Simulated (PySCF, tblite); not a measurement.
# C4H6F3P, a complex of two parts: infrared bands, NMR shifts, interaction energy, core binding energies and electronic excitations, part 2 of 4

tblite 0.8.0 and PySCF 2.14.0. Atoms count from 0, parts from 1. The steps go on from the part before.

### 5 Interaction energy: PBE0-D3(BJ)/def2-SVPD

What the job is given:

```
{"job": {"kind": "inter", "xc": "PBE0", "basis": "def2-SVPD", "disp": "d3bj", "pairs": false}, "charge": 0, "multiplicity": 1, "parts": [{"atoms": "0-3", "charge": 0, "multiplicity": 1}, {"atoms": "4-13", "charge": 0, "multiplicity": 1}]}
F      0.167242    -1.142078     0.485947
P      0.617396     0.037796     1.496829
F      1.475756     0.763730     0.361146
F     -0.715741     0.870570     1.212773
C      2.177343     1.087289     4.086990
C      1.534766     1.983661     3.147322
C      1.048959     2.827450     2.441303
C      0.443643     3.786984     1.547125
H      1.437190     0.441665     4.558430
H      2.911873     0.467406     3.573309
H      2.683969     1.665625     4.859080
H      0.862263     4.776320     1.727723
H     -0.633489     3.819422     1.707334
H      0.638900     3.505105     0.512573
```

With the program's defaults for keys left out, this is: PBE0-D3(BJ)/def2-SVPD interaction energy, counterpoise and uncorrected, gas phase.

What it wrote:

```text
part 1, own basis, geometry of the cluster
coarse grid: 4888 points
cycle   1  E = -640.0644006381  dE =  4.462e-01  |g| = 7.476e-01  |ddm| = 2.263e+00
cycle   2  E = -639.9148156990  dE =  1.496e-01  |g| = 1.218e+00  |ddm| = 1.446e+00
cycle   3  E = -640.1663937317  dE = -2.516e-01  |g| = 4.474e-02  |ddm| = 8.161e-01
cycle   4  E = -640.1667325610  dE = -3.388e-04  |g| = 1.489e-02  |ddm| = 6.769e-02
cycle   5  E = -640.1667553349  dE = -2.277e-05  |g| = 9.808e-03  |ddm| = 1.580e-02
cycle   6  E = -640.1667713058  dE = -1.597e-05  |g| = 3.873e-04  |ddm| = 6.292e-03
cycle   7  E = -640.1667713532  dE = -4.743e-08  |g| = 1.194e-04  |ddm| = 7.501e-04
final grid: 46744 points
cycle   8  E = -640.2390984450  dE = -7.994e-06  |g| = 9.548e-04  |ddm| = 1.911e-02
cycle   9  E = -640.2390985794  dE = -1.344e-07  |g| = 5.971e-04  |ddm| = 1.771e-03
cycle  10  E = -640.2390986370  dE = -5.761e-08  |g| = 1.688e-04  |ddm| = 7.142e-04
cycle  11  E = -640.2390986414  dE = -4.401e-09  |g| = 5.651e-05  |ddm| = 1.722e-04
cycle  12  E = -640.2390986420  dE = -5.516e-10  |g| = 7.928e-06  |ddm| = 4.064e-05
converged SCF energy = -640.2390986420

part 2, own basis, geometry of the cluster
coarse grid: 8064 points
cycle   1  E = -155.6155444281  dE =  3.490e-01  |g| = 3.273e-01  |ddm| = 6.266e+00
cycle   2  E = -155.6230146229  dE = -7.470e-03  |g| = 2.837e-01  |ddm| = 2.044e+00
cycle   3  E = -155.6467568356  dE = -2.374e-02  |g| = 2.207e-02  |ddm| = 9.336e-01
cycle   4  E = -155.6468866407  dE = -1.298e-04  |g| = 5.193e-03  |ddm| = 8.820e-02
cycle   5  E = -155.6468921648  dE = -5.524e-06  |g| = 2.635e-03  |ddm| = 2.880e-02
final grid: 77064 points
cycle   6  E = -155.6715820609  dE = -1.659e-05  |g| = 5.105e-03  |ddm| = 6.320e-02
cycle   7  E = -155.6715771785  dE =  4.882e-06  |g| = 6.803e-03  |ddm| = 2.685e-02
cycle   8  E = -155.6715883599  dE = -1.118e-05  |g| = 2.108e-03  |ddm| = 1.249e-02
cycle   9  E = -155.6715894974  dE = -1.137e-06  |g| = 3.682e-05  |ddm| = 3.085e-03
cycle  10  E = -155.6715894977  dE = -3.431e-10  |g| = 1.230e-05  |ddm| = 1.376e-04
converged SCF energy = -155.6715894977

part 1, own basis, relaxed alone
coarse grid: 4888 points
cycle   1  E = -640.0695139618  dE =  4.618e-01  |g| = 7.384e-01  |ddm| = 2.289e+00
cycle   2  E = -639.9319839542  dE =  1.375e-01  |g| = 1.183e+00  |ddm| = 1.413e+00
cycle   3  E = -640.1680409394  dE = -2.361e-01  |g| = 4.341e-02  |ddm| = 7.936e-01
cycle   4  E = -640.1683792872  dE = -3.383e-04  |g| = 9.281e-03  |ddm| = 6.578e-02
cycle   5  E = -640.1683956117  dE = -1.632e-05  |g| = 5.122e-04  |ddm| = 1.096e-02
cycle   6  E = -640.1683957154  dE = -1.037e-07  |g| = 2.109e-04  |ddm| = 1.261e-03
final grid: 46744 points
cycle   7  E = -640.2405544476  dE = -7.716e-06  |g| = 1.132e-03  |ddm| = 1.963e-02
cycle   8  E = -640.2405544539  dE = -6.298e-09  |g| = 1.239e-03  |ddm| = 2.320e-03
cycle   9  E = -640.2405547075  dE = -2.536e-07  |g| = 3.330e-04  |ddm| = 1.116e-03
cycle  10  E = -640.2405547259  dE = -1.834e-08  |g| = 3.466e-05  |ddm| = 3.059e-04
cycle  11  E = -640.2405547260  dE = -1.444e-10  |g| = 2.125e-05  |ddm| = 3.807e-05
converged SCF energy = -640.2405547260

part 2, own basis, relaxed alone
coarse grid: 8064 points
cycle   1  E = -155.6156097559  dE =  3.511e-01  |g| = 3.300e-01  |ddm| = 6.613e+00
cycle   2  E = -155.6231540318  dE = -7.544e-03  |g| = 2.859e-01  |ddm| = 1.927e+00
cycle   3  E = -155.6472688542  dE = -2.411e-02  |g| = 2.240e-02  |ddm| = 5.672e-01
cycle   4  E = -155.6474027476  dE = -1.339e-04  |g| = 5.293e-03  |ddm| = 7.293e-02
cycle   5  E = -155.6474087448  dE = -5.997e-06  |g| = 2.488e-03  |ddm| = 3.010e-02
final grid: 77064 points
cycle   6  E = -155.6719238801  dE = -1.703e-05  |g| = 4.468e-03  |ddm| = 7.803e-02
cycle   7  E = -155.6719244595  dE = -5.794e-07  |g| = 4.300e-03  |ddm| = 2.002e-02
cycle   8  E = -155.6719297159  dE = -5.256e-06  |g| = 5.219e-04  |ddm| = 7.781e-03
cycle   9  E = -155.6719297799  dE = -6.404e-08  |g| = 1.297e-04  |ddm| = 7.425e-04
cycle  10  E = -155.6719297842  dE = -4.238e-09  |g| = 1.202e-05  |ddm| = 1.964e-04
cycle  11  E = -155.6719297842  dE = -2.956e-11  |g| = 4.353e-06  |ddm| = 9.048e-05
converged SCF energy = -155.6719297842

cluster
final grid: 123808 points
cycle   1  E = -795.9125706378  dE = -1.687e-02  |g| = 7.343e-02  |ddm| = 2.604e+00
cycle   2  E = -795.9097451488  dE =  2.825e-03  |g| = 1.329e-01  |ddm| = 4.498e-01
cycle   3  E = -795.9140762556  dE = -4.331e-03  |g| = 1.929e-02  |ddm| = 1.987e-01
cycle   4  E = -795.9141704724  dE = -9.422e-05  |g| = 4.548e-03  |ddm| = 4.301e-02
cycle   5  E = -795.9141750323  dE = -4.560e-06  |g| = 2.239e-03  |ddm| = 1.400e-02
cycle   6  E = -795.9141760022  dE = -9.699e-07  |g| = 5.930e-04  |ddm| = 4.961e-03
cycle   7  E = -795.9141760685  dE = -6.629e-08  |g| = 1.390e-04  |ddm| = 1.401e-03
cycle   8  E = -795.9141760724  dE = -3.946e-09  |g| = 3.710e-05  |ddm| = 3.103e-04
cycle   9  E = -795.9141760726  dE = -2.196e-10  |g| = 1.467e-05  |ddm| = 6.255e-05
converged SCF energy = -795.9141760726

part 1 in the basis of the cluster
final grid: 123808 points
cycle   1  E = -640.2410644840  dE = -1.962e-03  |g| = 2.774e-03  |ddm| = 1.655e+00
cycle   2  E = -640.2410669701  dE = -2.486e-06  |g| = 1.088e-03  |ddm| = 6.071e-02
cycle   3  E = -640.2410670044  dE = -3.431e-08  |g| = 1.038e-03  |ddm| = 3.555e-03
cycle   4  E = -640.2410671820  dE = -1.776e-07  |g| = 1.264e-04  |ddm| = 1.118e-03
cycle   5  E = -640.2410671845  dE = -2.427e-09  |g| = 3.727e-05  |ddm| = 2.435e-04
cycle   6  E = -640.2410671846  dE = -1.867e-10  |g| = 1.657e-05  |ddm| = 4.437e-05
converged SCF energy = -640.2410671846

part 2 in the basis of the cluster
final grid: 123808 points
cycle   1  E = -155.6726869089  dE = -1.097e-03  |g| = 2.648e-03  |ddm| = 1.452e+00
cycle   2  E = -155.6726911207  dE = -4.212e-06  |g| = 1.029e-03  |ddm| = 6.633e-02
cycle   3  E = -155.6726913208  dE = -2.002e-07  |g| = 7.100e-04  |ddm| = 5.210e-03
cycle   4  E = -155.6726914574  dE = -1.366e-07  |g| = 7.167e-05  |ddm| = 1.745e-03
cycle   5  E = -155.6726914581  dE = -6.639e-10  |g| = 5.261e-05  |ddm| = 2.020e-04
cycle   6  E = -155.6726914587  dE = -6.669e-10  |g| = 1.263e-05  |ddm| = 8.870e-05
converged SCF energy = -155.6726914587

Interaction energy (kcal/mol)
  counterpoise       -3.027
  uncorrected        -4.951
  dispersion part    -2.765
  deformation         1.126
  binding            -1.901

Decomposition of the uncorrected value (kcal/mol)
  electrostatic     -16.098
  Pauli              25.507
  orbital           -11.595
  dispersion         -2.765

Charge of each part in the cluster: -0.068 0.068
```

It took 47 s on 1 thread of Arm Neoverse V1, shared host; peak memory 0.66 GiB.

Contacts at this geometry (a selection, picked against the atoms' radii; other short pairs can be missing):

```csv
atoms,distance (Å),kind (by distance and angle),angle (°)
P1···C5,2.71,inside the van der Waals sum,–
```

The decomposition goes in steps from the parts' own densities: electrostatics between them unchanged, then the rise on making their orbitals orthogonal (called Pauli here; it holds the exchange-correlation between the parts too, so it can be small or negative at long range), then orbital relaxation, then the dispersion term. Charges of the parts share the cluster's density out in proportion to the parts' own densities.

The SCF energies in the log hold no dispersion term; the tabulated energies do.

The parts:

```csv
part,SMILES,deformation (kcal/mol),HOMO alone (eV),charge in the cluster (e)
1,FP(F)F,0.91,-9.87,-0.068
2,CC#CC,0.21,-7.14,0.068
```

0.16 electrons are displaced on forming the cluster; the change lies nearest to P1 25 %; C5, C6 about 12 % each; F0, F2, F3 about 9 % each.

### 6 X-ray photoelectron lines: SCAN, X2C

Same as in step 5 but for these lines:

```diff
@@ -1,2 +1,2 @@
-{"job": {"kind": "inter", "xc": "PBE0", "basis": "def2-SVPD", "disp": "d3bj", "pairs": false}, "charge": 0, "multiplicity": 1, "parts": [{"atoms": "0-3", "charge": 0, "multiplicity": 1}, {"atoms": "4-13", "charge": 0, "multiplicity": 1}]}
+{"job": {"kind": "xps", "holes": 3}, "charge": 0, "multiplicity": 1, "parts": [{"atoms": "0-3", "charge": 0, "multiplicity": 1}, {"atoms": "4-13", "charge": 0, "multiplicity": 1}]}
 F      0.167242    -1.142078     0.485947
```

Method: delta-SCF UKS SCAN, pcX-2 on the ionised atom, pcseg-1 elsewhere, spin-free X2C.

What it wrote:

```text
ground state, core basis on atom 0 (F), 177 functions
  cycle   1  E = -797.64874812  |g| = 9.41e-01
  cycle   2  E = -797.28433573  |g| = 1.77e+00
  cycle   3  E = -797.80333821  |g| = 2.01e-01
  cycle   4  E = -797.81077593  |g| = 9.93e-02
  cycle   5  E = -797.81247554  |g| = 4.88e-02
  cycle   6  E = -797.81302203  |g| = 1.53e-02
  cycle   7  E = -797.81307032  |g| = 7.66e-03
  cycle   8  E = -797.81307891  |g| = 1.20e-03
  cycle   9  E = -797.81308162  |g| = 4.50e-04
  E(ground) = -797.83498751 Eh
hole in F 1s of atom 0
  cycle   1  E = -771.45218019  |g| = 2.59e+00
  cycle   2  E = -770.93431656  |g| = 2.30e+00
  cycle   3  E = -772.12458574  |g| = 6.43e-01
  cycle   4  E = -772.15904199  |g| = 5.70e-01
  cycle   5  E = -772.34719079  |g| = 1.40e-01
  cycle   6  E = -772.35169537  |g| = 1.19e-01
  cycle   7  E = -772.35899642  |g| = 1.84e-02
  cycle   8  E = -772.35920698  |g| = 4.54e-03
  cycle   9  E = -772.35921562  |g| = 1.72e-03
  cycle  10  E = -772.35921544  |g| = 1.40e-03
  cycle  11  E = -772.35921680  |g| = 2.31e-04
  E(ion) = -772.38774258 Eh   <S^2> = 0.7578   hole on atom = 1.000   binding energy = 692.455 eV
ground state, core basis on atom 1 (P), 188 functions
  cycle   1  E = -797.91270341  |g| = 3.59e-01
  cycle   2  E = -797.90914865  |g| = 1.86e-01
  cycle   3  E = -797.90643255  |g| = 2.22e-01
  cycle   4  E = -797.91448362  |g| = 1.75e-02
  cycle   5  E = -797.91452546  |g| = 6.48e-03
  cycle   6  E = -797.91453066  |g| = 1.11e-03
  cycle   7  E = -797.91453527  |g| = 6.82e-04
  cycle   8  E = -797.91453343  |g| = 3.41e-04
  E(ground) = -797.90046757 Eh
hole in P 2p of atom 1
  cycle   1  E = -792.37317747  |g| = 1.38e+00
  cycle   2  E = -788.83079677  |g| = 2.30e+00
  cycle   3  E = -792.15682123  |g| = 9.35e-01
  cycle   4  E = -792.67972790  |g| = 2.77e-01
  cycle   5  E = -792.67890491  |g| = 3.39e-01
  cycle   6  E = -792.72552417  |g| = 1.09e-01
  cycle   7  E = -792.73214137  |g| = 2.62e-02
  cycle   8  E = -792.73250039  |g| = 1.26e-02
  cycle   9  E = -792.73254486  |g| = 7.17e-03
  cycle  10  E = -792.73256415  |g| = 2.15e-03
  cycle  11  E = -792.73256516  |g| = 1.00e-03
  cycle  12  E = -792.73256647  |g| = 4.93e-04
  E(ion) = -792.73150145 Eh   <S^2> = 0.7532   hole on atom = 1.002   binding energy = 140.655 eV
  2p3/2 = 140.505 eV   2p1/2 = 141.414 eV
ground state, core basis on atom 5 (C), 177 functions
  cycle   1  E = -797.77151049  |g| = 8.11e-02
  cycle   2  E = -797.77030959  |g| = 1.02e-01
  cycle   3  E = -797.77206575  |g| = 2.76e-02
  cycle   4  E = -797.77213140  |g| = 1.72e-02
  cycle   5  E = -797.77220576  |g| = 3.55e-03
  cycle   6  E = -797.77220979  |g| = 5.47e-04
  cycle   7  E = -797.77221054  |g| = 3.01e-04
  E(ground) = -797.79199341 Eh
hole in C 1s of atom 5
  cycle   1  E = -786.52322215  |g| = 1.52e+00
  cycle   2  E = -785.35255965  |g| = 2.06e+00
  cycle   3  E = -786.86523389  |g| = 7.09e-01
  cycle   4  E = -787.01701930  |g| = 4.05e-01
  cycle   5  E = -787.09480953  |g| = 1.19e-01
  cycle   6  E = -787.10252549  |g| = 3.59e-02
  cycle   7  E = -787.10314054  |g| = 2.01e-02
  cycle   8  E = -787.10341133  |g| = 1.11e-02
  cycle   9  E = -787.10358831  |g| = 6.08e-03
  cycle  10  E = -787.10370691  |g| = 3.29e-03
  cycle  11  E = -787.10371777  |g| = 2.64e-03
  cycle  12  E = -787.10372042  |g| = 1.03e-03
  cycle  13  E = -787.10372126  |g| = 3.85e-04
  E(ion) = -787.12243050 Eh   <S^2> = 0.8322   hole on atom = 1.000   binding energy = 290.334 eV

== part 1 alone, relaxed ==
ground state, core basis on atom 0 (F), 91 functions
  cycle   1  E = -641.78319723  |g| = 8.48e-01
  cycle   2  E = -641.41221445  |g| = 1.75e+00
  cycle   3  E = -641.89830465  |g| = 7.36e-02
  cycle   4  E = -641.89820394  |g| = 8.66e-02
  cycle   5  E = -641.89932248  |g| = 9.74e-03
  cycle   6  E = -641.89934062  |g| = 1.75e-03
  cycle   7  E = -641.89934179  |g| = 4.09e-04
  E(ground) = -641.91268603 Eh
hole in F 1s of atom 0
  cycle   1  E = -615.50522263  |g| = 2.58e+00
  cycle   2  E = -615.37001393  |g| = 2.19e+00
  cycle   3  E = -616.31922087  |g| = 4.87e-01
  cycle   4  E = -616.31402199  |g| = 4.89e-01
  cycle   5  E = -616.39597613  |g| = 4.80e-02
  cycle   6  E = -616.39691073  |g| = 1.49e-02
  cycle   7  E = -616.39704776  |g| = 2.33e-03
  cycle   8  E = -616.39705163  |g| = 6.50e-04
  cycle   9  E = -616.39705050  |g| = 3.24e-04
  E(ion) = -616.41820274 Eh   <S^2> = 0.7573   hole on atom = 1.000   binding energy = 693.740 eV
ground state, core basis on atom 1 (P), 102 functions
  cycle   1  E = -641.99955126  |g| = 3.59e-01
  cycle   2  E = -641.99610411  |g| = 1.85e-01
  cycle   3  E = -641.99341437  |g| = 2.20e-01
  cycle   4  E = -642.00132574  |g| = 1.83e-02
  cycle   5  E = -642.00136637  |g| = 7.61e-03
  cycle   6  E = -642.00137759  |g| = 7.28e-04
  cycle   7  E = -642.00137543  |g| = 1.84e-04
  E(ground) = -641.97787218 Eh
hole in P 2p of atom 1
  cycle   1  E = -636.43602444  |g| = 1.37e+00
  cycle   2  E = -635.98122525  |g| = 1.60e+00
  cycle   3  E = -636.54423027  |g| = 7.97e-01
  cycle   4  E = -636.76639127  |g| = 8.67e-02
  cycle   5  E = -636.76793719  |g| = 3.19e-02
  cycle   6  E = -636.76832449  |g| = 8.53e-03
  cycle   7  E = -636.76829541  |g| = 1.28e-02
  cycle   8  E = -636.76835257  |g| = 1.02e-03
  cycle   9  E = -636.76835237  |g| = 3.77e-04
  E(ion) = -636.76028101 Eh   <S^2> = 0.7527   hole on atom = 1.002   binding energy = 141.978 eV
  2p3/2 = 141.830 eV   2p1/2 = 142.740 eV

== part 2 alone, relaxed ==
ground state, core basis on atom 1 (C), 117 functions
  cycle   1  E = -155.87454960  |g| = 4.73e-01
  cycle   2  E = -155.86485727  |g| = 4.95e-01
  cycle   3  E = -155.93662092  |g| = 4.07e-02
  cycle   4  E = -155.93681424  |g| = 3.19e-02
  cycle   5  E = -155.93702978  |g| = 1.42e-02
  cycle   6  E = -155.93707811  |g| = 3.39e-03
  cycle   7  E = -155.93708225  |g| = 5.11e-04
  cycle   8  E = -155.93708303  |g| = 4.58e-05
  E(ground) = -155.94399069 Eh
hole in C 1s of atom 1
  cycle   1  E = -144.71479311  |g| = 1.51e+00
  cycle   2  E = -143.67312431  |g| = 1.99e+00
  cycle   3  E = -145.03757259  |g| = 7.24e-01
  cycle   4  E = -145.20641556  |g| = 3.84e-01
  cycle   5  E = -145.27939626  |g| = 1.01e-01
  cycle   6  E = -145.28513828  |g| = 2.58e-02
  cycle   7  E = -145.28564970  |g| = 1.13e-02
  cycle   8  E = -145.28589737  |g| = 6.66e-03
  cycle   9  E = -145.28605791  |g| = 3.60e-03
  cycle  10  E = -145.28608662  |g| = 2.17e-03
  cycle  11  E = -145.28609242  |g| = 7.21e-04
  cycle  12  E = -145.28609227  |g| = 2.50e-04
  E(ion) = -145.29156448 Eh   <S^2> = 0.8318   hole on atom = 1.000   binding energy = 289.867 eV
```

Wall time 44 s (1 thread of Arm Neoverse V1, shared host); peak memory 0.5 GiB.

Binding energies by hole, beside the orbital energy of the ground state; the difference holds orbital relaxation and, for a density functional, its self-interaction error:

```csv
hole,stands for,environment,ΔSCF (eV; 2p as the shell's mean),−ε (eV),⟨S²⟩
F1s on F0,F0,fluorine bonded to P,692.45,666.9,0.758
P2p on P1,P1,phosphorus bonded to 3 F,140.81,129.0,0.753
C1s on C5,C5,carbon bonded to 2 C,290.33,273.7,0.832
```

With the spin-orbit splitting: P1 2p3/2 140.50, 2p1/2 141.41 eV. The table gives each 2p level as the mean over the whole 2p shell (two parts 2p3/2, one part 2p1/2), which differs a little from the single hole in the log.

What binding changes (parts relaxed alone, same level, their own basis):

```csv
hole,alone (eV),in the cluster,change (eV)
F1s on F0,693.74,692.45,-1.29
P2p on P1,142.13,140.81,-1.33
C1s on C5,289.87,290.33,+0.47
```

(Part 2 of 4 ends here.)
